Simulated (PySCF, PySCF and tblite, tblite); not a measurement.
# C6H10O: conformers and averaged spectra, part 2 of 3

PySCF and tblite. Atoms count from 0. The steps go on from the part before.

## 9. Shieldings, conformer 2: wB97X-D/pcSseg-1 in chloroform

Job settings and geometry (Å):

```
{"job": {"xc": "wB97X-D", "basis": "pcSseg-1", "solvent": "chloroform", "kind": "nmr", "pop": false}, "charge": 0, "multiplicity": 1}
C      2.587550     1.108856     0.062658
C      1.574110     0.262085    -0.136372
C      0.375228     0.286395     0.755680
O      0.291488     1.072638     1.673876
C     -0.733627    -0.713526     0.464178
C     -0.237424    -2.149869     0.622184
C     -1.349287    -0.468300    -0.912567
H      2.531890     1.823190     0.890320
H      3.475240     1.112508    -0.574560
H      1.602552    -0.462739    -0.955368
H     -1.493452    -0.511711     1.235541
H      0.195801    -2.319329     1.619368
H      0.528654    -2.404438    -0.127620
H     -1.071292    -2.856827     0.492104
H     -1.709187     0.566746    -1.015114
H     -0.628523    -0.658607    -1.723921
H     -2.206874    -1.140692    -1.071145
```

What it wrote:

```text
coarse grid: 13808 points
cycle   1  E = -309.5364208516  dE =  9.475e-01  |g| = 8.168e-01  |ddm| = 3.490e+00
cycle   2  E = -309.4103519017  dE =  1.261e-01  |g| = 1.218e+00  |ddm| = 1.741e+00
cycle   3  E = -309.6696880504  dE = -2.593e-01  |g| = 6.203e-02  |ddm| = 1.114e+00
cycle   4  E = -309.6705824121  dE = -8.944e-04  |g| = 3.575e-02  |ddm| = 7.443e-02
cycle   5  E = -309.6709031598  dE = -3.207e-04  |g| = 7.733e-03  |ddm| = 3.724e-02
cycle   6  E = -309.6709205956  dE = -1.744e-05  |g| = 2.958e-03  |ddm| = 1.292e-02
cycle   7  E = -309.6709239994  dE = -3.404e-06  |g| = 1.160e-03  |ddm| = 5.469e-03
final grid: 132176 points
cycle   8  E = -309.7266356062  dE = -1.904e-04  |g| = 3.703e-03  |ddm| = 4.408e-02
cycle   9  E = -309.7266390291  dE = -3.423e-06  |g| = 2.309e-03  |ddm| = 8.299e-03
cycle  10  E = -309.7266402483  dE = -1.219e-06  |g| = 5.613e-04  |ddm| = 2.332e-03
cycle  11  E = -309.7266403567  dE = -1.084e-07  |g| = 2.670e-04  |ddm| = 1.071e-03
cycle  12  E = -309.7266403695  dE = -1.285e-08  |g| = 6.083e-05  |ddm| = 3.097e-04
cycle  13  E = -309.7266403713  dE = -1.789e-09  |g| = 3.090e-05  |ddm| = 1.452e-04
cycle  14  E = -309.7266403716  dE = -3.017e-10  |g| = 1.147e-05  |ddm| = 5.230e-05
converged SCF energy = -309.7266403716

GIAO shielding tensors (ppm)
atom      isotropic    diamagn.    paramagn.     s11        s22        s33       span
  0 C       41.968     253.248    -211.280    -85.585     35.613    175.875    261.460
  1 C       48.294     261.004    -212.711    -76.233     63.087    158.028    234.261
  2 C      -25.473     250.318    -275.791   -115.948    -58.667     98.197    214.145
  3 O     -251.088     403.398    -654.486   -760.527   -351.422    358.685   1119.213
  4 C      138.470     249.362    -110.891    121.896    126.465    167.050     45.154
  5 C      165.450     246.888     -81.438    155.076    156.389    184.884     29.808
  6 C      165.388     248.488     -83.099    154.958    156.365    184.842     29.884
  7 H       24.308      30.479      -6.171     21.191     23.306     28.426      7.235
  8 H       25.008      28.034      -3.027     22.185     24.563     28.275      6.090
  9 H       24.524      33.256      -8.732     19.713     23.296     30.562     10.849
 10 H       29.143      32.855      -3.712     26.866     26.998     33.565      6.700
 11 H       30.277      29.081       1.196     26.105     27.785     36.941     10.835
 12 H       30.197      30.112       0.085     26.446     29.197     34.949      8.503
 13 H       30.161      28.611       1.549     26.492     27.582     36.408      9.916
 14 H       30.272      30.770      -0.498     26.101     27.785     36.928     10.827
 15 H       30.194      31.317      -1.124     26.444     29.193     34.945      8.501
 16 H       30.150      29.681       0.469     26.486     27.565     36.400      9.914
```

It took 26 s on 1 thread of Arm Neoverse V1, shared host; peak memory 1.1 GiB.

Key values: HOMO -9.23 eV, LUMO 0.17 eV; dipole 3.46 D.

## 10. Single-point energy, conformer 2: PBE0/def2-TZVP in chloroform

The job, as its differences from that of step 9:

```diff
@@ -1,2 +1,2 @@
-{"job": {"xc": "wB97X-D", "basis": "pcSseg-1", "solvent": "chloroform", "kind": "nmr", "pop": false}, "charge": 0, "multiplicity": 1}
+{"job": {"xc": "PBE0", "basis": "def2-TZVP", "solvent": "chloroform", "kind": "sp"}, "charge": 0, "multiplicity": 1}
 C      2.587550     1.108856     0.062658
```

What it wrote:

```text
coarse grid: 13808 points
cycle   1  E = -309.4921825982  dE =  7.070e-01  |g| = 8.037e-01  |ddm| = 2.987e+00
cycle   2  E = -309.1897768034  dE =  3.024e-01  |g| = 1.504e+00  |ddm| = 3.892e+00
cycle   3  E = -309.6136990778  dE = -4.239e-01  |g| = 1.838e-01  |ddm| = 3.197e+00
cycle   4  E = -309.6212080309  dE = -7.509e-03  |g| = 5.396e-02  |ddm| = 1.600e-01
cycle   5  E = -309.6218566128  dE = -6.486e-04  |g| = 1.330e-02  |ddm| = 4.815e-02
cycle   6  E = -309.6218943212  dE = -3.771e-05  |g| = 4.436e-03  |ddm| = 9.992e-03
cycle   7  E = -309.6218984582  dE = -4.137e-06  |g| = 1.725e-03  |ddm| = 3.379e-03
final grid: 132176 points
cycle   8  E = -309.6087797818  dE = -6.997e-05  |g| = 1.287e-02  |ddm| = 1.191e-01
cycle   9  E = -309.6087141475  dE =  6.563e-05  |g| = 2.251e-02  |ddm| = 2.996e-02
cycle  10  E = -309.6088132139  dE = -9.907e-05  |g| = 2.807e-03  |ddm| = 2.237e-02
cycle  11  E = -309.6088147096  dE = -1.496e-06  |g| = 3.933e-04  |ddm| = 2.832e-03
cycle  12  E = -309.6088147343  dE = -2.465e-08  |g| = 2.385e-04  |ddm| = 5.463e-04
cycle  13  E = -309.6088147481  dE = -1.385e-08  |g| = 4.852e-05  |ddm| = 2.545e-04
cycle  14  E = -309.6088147487  dE = -5.529e-10  |g| = 1.265e-05  |ddm| = 4.299e-05
converged SCF energy = -309.6088147487
```

It took 21 s on 1 thread of Arm Neoverse V1, shared host; peak memory 1.1 GiB.

This run: HOMO -7.26 eV, LUMO -1.66 eV; dipole 3.45 D.

## 11. Shieldings, conformer 3: wB97X-D/pcSseg-1 in chloroform

Job settings and geometry (Å):

```
{"job": {"xc": "wB97X-D", "basis": "pcSseg-1", "solvent": "chloroform", "kind": "nmr", "pop": false}, "charge": 0, "multiplicity": 1}
C      2.495664     0.173277     0.108575
C      1.704294     0.470432    -0.927133
C      0.250471     0.171339    -1.040096
O     -0.315292     0.392961    -2.089746
C     -0.506017    -0.367386     0.167165
C     -1.777124    -1.078002    -0.270416
C     -0.806950     0.791207     1.124509
H      2.120349    -0.326576     1.006243
H      3.561167     0.418141     0.093211
H      2.109942     0.961136    -1.818300
H      0.148865    -1.084982     0.690527
H     -1.554469    -1.930562    -0.928675
H     -2.424344    -0.391088    -0.834277
H     -2.333033    -1.450549     0.602884
H      0.107834     1.302746     1.457990
H     -1.450834     1.536649     0.631784
H     -1.337522     0.423288     2.015844
```

What it wrote:

```text
coarse grid: 13808 points
cycle   1  E = -309.5352666909  dE =  9.587e-01  |g| = 8.155e-01  |ddm| = 3.523e+00
cycle   2  E = -309.4095984179  dE =  1.257e-01  |g| = 1.216e+00  |ddm| = 1.603e+00
cycle   3  E = -309.6689246541  dE = -2.593e-01  |g| = 5.976e-02  |ddm| = 1.017e+00
cycle   4  E = -309.6698014915  dE = -8.768e-04  |g| = 3.372e-02  |ddm| = 7.262e-02
cycle   5  E = -309.6700899339  dE = -2.884e-04  |g| = 6.740e-03  |ddm| = 3.593e-02
cycle   6  E = -309.6701060229  dE = -1.609e-05  |g| = 2.313e-03  |ddm| = 1.243e-02
cycle   7  E = -309.6701084281  dE = -2.405e-06  |g| = 1.028e-03  |ddm| = 5.081e-03
final grid: 132176 points
cycle   8  E = -309.7268950772  dE = -2.064e-04  |g| = 4.083e-03  |ddm| = 4.463e-02
cycle   9  E = -309.7268985410  dE = -3.464e-06  |g| = 2.748e-03  |ddm| = 8.300e-03
cycle  10  E = -309.7269001889  dE = -1.648e-06  |g| = 6.739e-04  |ddm| = 2.229e-03
cycle  11  E = -309.7269002831  dE = -9.419e-08  |g| = 4.193e-04  |ddm| = 1.224e-03
cycle  12  E = -309.7269003172  dE = -3.413e-08  |g| = 6.761e-05  |ddm| = 2.944e-04
cycle  13  E = -309.7269003186  dE = -1.377e-09  |g| = 2.869e-05  |ddm| = 1.521e-04
cycle  14  E = -309.7269003189  dE = -3.088e-10  |g| = 9.916e-06  |ddm| = 4.223e-05
converged SCF energy = -309.7269003189

GIAO shielding tensors (ppm)
atom      isotropic    diamagn.    paramagn.     s11        s22        s33       span
  0 C       43.445     257.930    -214.485    -84.635     46.124    168.846    253.481
  1 C       39.279     256.171    -216.892    -68.311     55.834    130.315    198.626
  2 C      -28.840     251.856    -280.696   -118.833    -65.744     98.057    216.890
  3 O     -293.169     403.848    -697.017   -873.178   -371.494    365.166   1238.344
  4 C      148.882     250.094    -101.212    128.309    152.824    165.514     37.205
  5 C      166.879     245.756     -78.876    155.705    161.623    183.309     27.604
  6 C      161.301     248.112     -86.810    143.399    156.029    184.476     41.077
  7 H       24.677      32.958      -8.281     21.482     23.933     28.617      7.135
  8 H       24.739      27.331      -2.592     22.676     24.391     27.150      4.474
  9 H       25.129      30.000      -4.870     23.478     23.736     28.174      4.696
 10 H       28.356      34.349      -5.993     23.829     28.060     33.179      9.350
 11 H       30.464      29.670       0.795     26.364     27.537     37.491     11.128
 12 H       29.967      30.407      -0.440     26.486     28.047     35.367      8.881
 13 H       30.537      29.441       1.096     26.271     28.693     36.648     10.377
 14 H       29.964      31.504      -1.540     25.275     29.234     35.385     10.109
 15 H       30.535      30.856      -0.321     26.916     28.801     35.889      8.973
 16 H       30.123      30.396      -0.273     26.350     27.774     36.244      9.894
```

It took 24 s on 1 thread of Arm Neoverse V1, shared host; peak memory 1.1 GiB.

This run: HOMO -9.29 eV, LUMO 0.16 eV; dipole 4.04 D.

## 12. Single-point energy, conformer 3: PBE0/def2-TZVP in chloroform

The job, as its differences from that of step 11:

```diff
@@ -1,2 +1,2 @@
-{"job": {"xc": "wB97X-D", "basis": "pcSseg-1", "solvent": "chloroform", "kind": "nmr", "pop": false}, "charge": 0, "multiplicity": 1}
+{"job": {"xc": "PBE0", "basis": "def2-TZVP", "solvent": "chloroform", "kind": "sp"}, "charge": 0, "multiplicity": 1}
 C      2.495664     0.173277     0.108575
```

What it wrote:

```text
coarse grid: 13808 points
cycle   1  E = -309.4931926933  dE =  7.141e-01  |g| = 8.027e-01  |ddm| = 2.987e+00
cycle   2  E = -309.1880646729  dE =  3.051e-01  |g| = 1.503e+00  |ddm| = 3.477e+00
cycle   3  E = -309.6155851346  dE = -4.275e-01  |g| = 1.813e-01  |ddm| = 2.878e+00
cycle   4  E = -309.6229125869  dE = -7.327e-03  |g| = 5.350e-02  |ddm| = 1.541e-01
cycle   5  E = -309.6235524702  dE = -6.399e-04  |g| = 1.124e-02  |ddm| = 4.695e-02
cycle   6  E = -309.6235804817  dE = -2.801e-05  |g| = 3.432e-03  |ddm| = 9.620e-03
cycle   7  E = -309.6235828583  dE = -2.377e-06  |g| = 1.170e-03  |ddm| = 4.859e-03
final grid: 132176 points
cycle   8  E = -309.6097830622  dE = -6.352e-05  |g| = 1.173e-02  |ddm| = 8.232e-02
cycle   9  E = -309.6097279815  dE =  5.508e-05  |g| = 2.063e-02  |ddm| = 2.208e-02
cycle  10  E = -309.6098106394  dE = -8.266e-05  |g| = 2.666e-03  |ddm| = 1.645e-02
cycle  11  E = -309.6098120192  dE = -1.380e-06  |g| = 2.721e-04  |ddm| = 2.767e-03
cycle  12  E = -309.6098120348  dE = -1.559e-08  |g| = 1.129e-04  |ddm| = 3.130e-04
cycle  13  E = -309.6098120377  dE = -2.928e-09  |g| = 3.186e-05  |ddm| = 9.878e-05
cycle  14  E = -309.6098120379  dE = -2.181e-10  |g| = 1.272e-05  |ddm| = 3.242e-05
converged SCF energy = -309.6098120379
```

Run time: 21 s. Hardware: 1 thread of Arm Neoverse V1, shared host; peak memory 1.1 GiB.

In short: HOMO -7.32 eV, LUMO -1.64 eV; dipole 4.02 D.

## 13. Couplings, conformer 1: B3LYP/pcSseg-1+pcJ-1

Job settings and geometry (Å):

```
{"job": {"xc": "B3LYP", "basis": {"default": "pcSseg-1", "H": "pcJ-1"}, "nuclei": ["H", "F", "P", "Si", "B"], "kind": "j"}, "charge": 0, "multiplicity": 1}
C      2.835030    -0.744591     0.357398
C      1.609806    -0.563004     0.856767
C      0.724676     0.522203     0.336466
O      1.109920     1.302117    -0.506712
C     -0.683045     0.583229     0.907465
C     -1.478052    -0.638775     0.435394
C     -1.370269     1.887305     0.543042
H      3.187004    -0.088811    -0.445091
H      3.503158    -1.526841     0.725390
H      1.227144    -1.200367     1.660609
H     -0.576754     0.511222     2.006586
H     -2.482320    -0.639764     0.885055
H     -0.989263    -1.587392     0.704194
H     -1.597381    -0.620228    -0.659259
H     -2.381642     1.929653     0.973928
H     -0.800049     2.754745     0.904876
H     -1.450559     1.986237    -0.549395
```

What it wrote:

```text
coarse grid: 13808 points
cycle   1  E = -309.6228235323  dE =  6.883e-01  |g| = 8.829e-01  |ddm| = 3.207e+00
cycle   2  E = -309.0900618108  dE =  5.328e-01  |g| = 1.845e+00  |ddm| = 3.061e+00
cycle   3  E = -309.7688485135  dE = -6.788e-01  |g| = 2.498e-01  |ddm| = 2.519e+00
cycle   4  E = -309.7829075927  dE = -1.406e-02  |g| = 7.432e-02  |ddm| = 2.641e-01
cycle   5  E = -309.7841380014  dE = -1.230e-03  |g| = 1.839e-02  |ddm| = 6.785e-02
cycle   6  E = -309.7842092948  dE = -7.129e-05  |g| = 7.385e-03  |ddm| = 1.861e-02
cycle   7  E = -309.7842214570  dE = -1.216e-05  |g| = 2.643e-03  |ddm| = 6.777e-03
cycle   8  E = -309.7842231300  dE = -1.673e-06  |g| = 6.009e-04  |ddm| = 2.861e-03
final grid: 132176 points
cycle   9  E = -309.8525277537  dE = -4.250e-05  |g| = 7.287e-03  |ddm| = 2.569e-02
cycle  10  E = -309.8525063332  dE =  2.142e-05  |g| = 1.262e-02  |ddm| = 1.514e-02
cycle  11  E = -309.8525388876  dE = -3.255e-05  |g| = 2.668e-03  |ddm| = 1.147e-02
cycle  12  E = -309.8525402545  dE = -1.367e-06  |g| = 1.819e-04  |ddm| = 2.279e-03
cycle  13  E = -309.8525402580  dE = -3.535e-09  |g| = 1.407e-04  |ddm| = 3.156e-04
cycle  14  E = -309.8525402627  dE = -4.712e-09  |g| = 3.551e-05  |ddm| = 1.429e-04
cycle  15  E = -309.8525402630  dE = -2.905e-10  |g| = 1.259e-05  |ddm| = 3.512e-05
converged SCF energy = -309.8525402630

Indirect spin-spin couplings (Hz)
  i      j    bonds     total        FC       PSO       DSO        SD
  7 H    8 H    2      2.891     3.111     3.253    -3.473         -
  7 H    9 H    3     17.830    18.759     2.173    -3.102         -
  7 H   10 H    5     -0.332    -0.146     0.881    -1.067         -
  7 H   11 H    6     -0.250    -0.075     0.877    -1.053         -
  7 H   12 H    6     -0.219    -0.093     0.493    -0.619         -
  8 H    9 H    3     10.990    11.431     0.183    -0.624         -
  8 H   10 H    5     -0.288    -0.150     0.628    -0.766         -
  8 H   11 H    6     -0.220    -0.074     0.736    -0.882         -
  8 H   12 H    6     -0.153    -0.103     0.169    -0.219         -
  8 H   13 H    6     -0.154    -0.014     0.576    -0.716         -
  8 H   15 H    6     -0.184    -0.031     0.665    -0.817         -
  8 H   16 H    6     -0.195    -0.026     0.752    -0.920         -
  9 H   10 H    4      0.455     0.176    -1.360     1.639         -
  9 H   12 H    5      0.309    -0.079    -1.826     2.214         -
  9 H   16 H    5     -0.150     0.021     0.971    -1.143         -
 10 H   11 H    3      6.278     6.331     0.187    -0.241         -
 10 H   12 H    3      3.288     3.311     0.152    -0.175         -
 10 H   13 H    3     15.221    15.584     2.284    -2.647         -
 10 H   14 H    3      3.322     3.396     0.254    -0.328         -
 10 H   15 H    3      3.638     3.692     0.169    -0.224         -
 10 H   16 H    3     14.199    14.564     2.299    -2.664         -
 11 H   12 H    2    -14.642   -14.538     2.253    -2.357         -
 11 H   13 H    2    -13.819   -13.702     2.230    -2.347         -
 11 H   16 H    4     -0.428    -0.291     0.430    -0.566         -
 12 H   13 H    2    -14.108   -14.017     2.150    -2.241         -
 12 H   14 H    4     -0.194     0.026     1.249    -1.469         -
 12 H   15 H    4      3.530     3.758     1.520    -1.747         -
 12 H   16 H    4     -0.483    -0.255     1.253    -1.481         -
 13 H   14 H    4     -0.398    -0.273     0.375    -0.499         -
 13 H   15 H    4     -0.496    -0.267     1.302    -1.531         -
 14 H   15 H    2    -13.318   -13.202     2.329    -2.445         -
 14 H   16 H    2    -13.372   -13.271     2.270    -2.371         -
 15 H   16 H    2    -15.459   -15.400     2.081    -2.139         -
```

Run time: 30 s. Hardware: 1 thread of Arm Neoverse V1, shared host; peak memory 1 GiB.

In short: HOMO -6.98 eV, LUMO -1.82 eV; dipole 2.66 D.

## 14. Couplings, conformer 2: B3LYP/pcSseg-1+pcJ-1

Job settings and geometry (Å):

```
{"job": {"xc": "B3LYP", "basis": {"default": "pcSseg-1", "H": "pcJ-1"}, "nuclei": ["H", "F", "P", "Si", "B"], "kind": "j"}, "charge": 0, "multiplicity": 1}
C      2.587550     1.108856     0.062658
C      1.574110     0.262085    -0.136372
C      0.375228     0.286395     0.755680
O      0.291488     1.072638     1.673876
C     -0.733627    -0.713526     0.464178
C     -0.237424    -2.149869     0.622184
C     -1.349287    -0.468300    -0.912567
H      2.531890     1.823190     0.890320
H      3.475240     1.112508    -0.574560
H      1.602552    -0.462739    -0.955368
H     -1.493452    -0.511711     1.235541
H      0.195801    -2.319329     1.619368
H      0.528654    -2.404438    -0.127620
H     -1.071292    -2.856827     0.492104
H     -1.709187     0.566746    -1.015114
H     -0.628523    -0.658607    -1.723921
H     -2.206874    -1.140692    -1.071145
```

What it wrote:

```text
coarse grid: 13808 points
cycle   1  E = -309.6240362991  dE =  6.783e-01  |g| = 8.753e-01  |ddm| = 3.194e+00
cycle   2  E = -309.1179573138  dE =  5.061e-01  |g| = 1.810e+00  |ddm| = 3.193e+00
cycle   3  E = -309.7660290827  dE = -6.481e-01  |g| = 2.558e-01  |ddm| = 2.628e+00
cycle   4  E = -309.7808450019  dE = -1.482e-02  |g| = 7.332e-02  |ddm| = 2.705e-01
cycle   5  E = -309.7820339233  dE = -1.189e-03  |g| = 2.002e-02  |ddm| = 6.942e-02
cycle   6  E = -309.7821196948  dE = -8.577e-05  |g| = 7.751e-03  |ddm| = 1.890e-02
cycle   7  E = -309.7821329399  dE = -1.325e-05  |g| = 2.788e-03  |ddm| = 6.815e-03
cycle   8  E = -309.7821348300  dE = -1.890e-06  |g| = 5.436e-04  |ddm| = 3.239e-03
final grid: 132176 points
cycle   9  E = -309.8507577050  dE = -4.240e-05  |g| = 7.444e-03  |ddm| = 2.829e-02
cycle  10  E = -309.8507344011  dE =  2.330e-05  |g| = 1.301e-02  |ddm| = 1.578e-02
cycle  11  E = -309.8507694301  dE = -3.503e-05  |g| = 2.725e-03  |ddm| = 1.225e-02
cycle  12  E = -309.8507708344  dE = -1.404e-06  |g| = 2.140e-04  |ddm| = 2.377e-03
cycle  13  E = -309.8507708413  dE = -6.915e-09  |g| = 1.379e-04  |ddm| = 3.546e-04
cycle  14  E = -309.8507708456  dE = -4.366e-09  |g| = 4.318e-05  |ddm| = 1.490e-04
cycle  15  E = -309.8507708461  dE = -4.379e-10  |g| = 1.375e-05  |ddm| = 4.410e-05
converged SCF energy = -309.8507708461

Indirect spin-spin couplings (Hz)
  i      j    bonds     total        FC       PSO       DSO        SD
  7 H    8 H    2      3.176     3.396     3.244    -3.464         -
  7 H    9 H    3     17.892    18.817     2.139    -3.064         -
  7 H   12 H    6     -0.154    -0.008     0.605    -0.751         -
  7 H   13 H    6     -0.241    -0.065     0.885    -1.061         -
  7 H   15 H    6     -0.153    -0.007     0.608    -0.755         -
  7 H   16 H    6     -0.238    -0.063     0.886    -1.061         -
  8 H    9 H    3     11.117    11.552     0.122    -0.557         -
  8 H   10 H    5      0.502     0.726     1.105    -1.329         -
  8 H   13 H    6     -0.235    -0.083     0.775    -0.927         -
  8 H   16 H    6     -0.233    -0.081     0.775    -0.927         -
  9 H   10 H    4     -0.232     0.001     1.413    -1.646         -
  9 H   12 H    5      0.280    -0.167    -2.137     2.584         -
  9 H   15 H    5      0.280    -0.167    -2.140     2.587         -
 10 H   11 H    3      3.703     3.747     0.157    -0.201         -
 10 H   12 H    3     15.580    15.933     2.281    -2.634         -
 10 H   13 H    3      4.357     4.415     0.190    -0.248         -
 10 H   14 H    3      3.665     3.710     0.161    -0.205         -
 10 H   15 H    3     15.574    15.927     2.281    -2.634         -
 10 H   16 H    3      4.402     4.459     0.186    -0.243         -
 11 H   12 H    2    -13.657   -13.565     2.174    -2.265         -
 11 H   13 H    2    -14.549   -14.420     2.281    -2.410         -
 11 H   14 H    4      3.077     3.295     1.531    -1.749         -
 11 H   15 H    4     -0.559    -0.338     1.288    -1.509         -
 11 H   16 H    4     -0.366    -0.146     1.263    -1.483         -
 12 H   13 H    2    -14.728   -14.649     2.186    -2.265         -
 12 H   14 H    4     -0.562    -0.341     1.286    -1.507         -
 12 H   16 H    4     -0.416    -0.296     0.402    -0.523         -
 13 H   14 H    4     -0.360    -0.140     1.264    -1.484         -
 13 H   15 H    4     -0.415    -0.296     0.394    -0.513         -
 14 H   15 H    2    -13.636   -13.544     2.173    -2.265         -
 14 H   16 H    2    -14.564   -14.434     2.277    -2.406         -
 15 H   16 H    2    -14.720   -14.641     2.185    -2.264         -
```

It took 31 s on 1 thread of Arm Neoverse V1, shared host; peak memory 1 GiB.

In short: HOMO -6.91 eV, LUMO -1.83 eV; dipole 2.73 D.

(Part 2 of 3 ends here.)
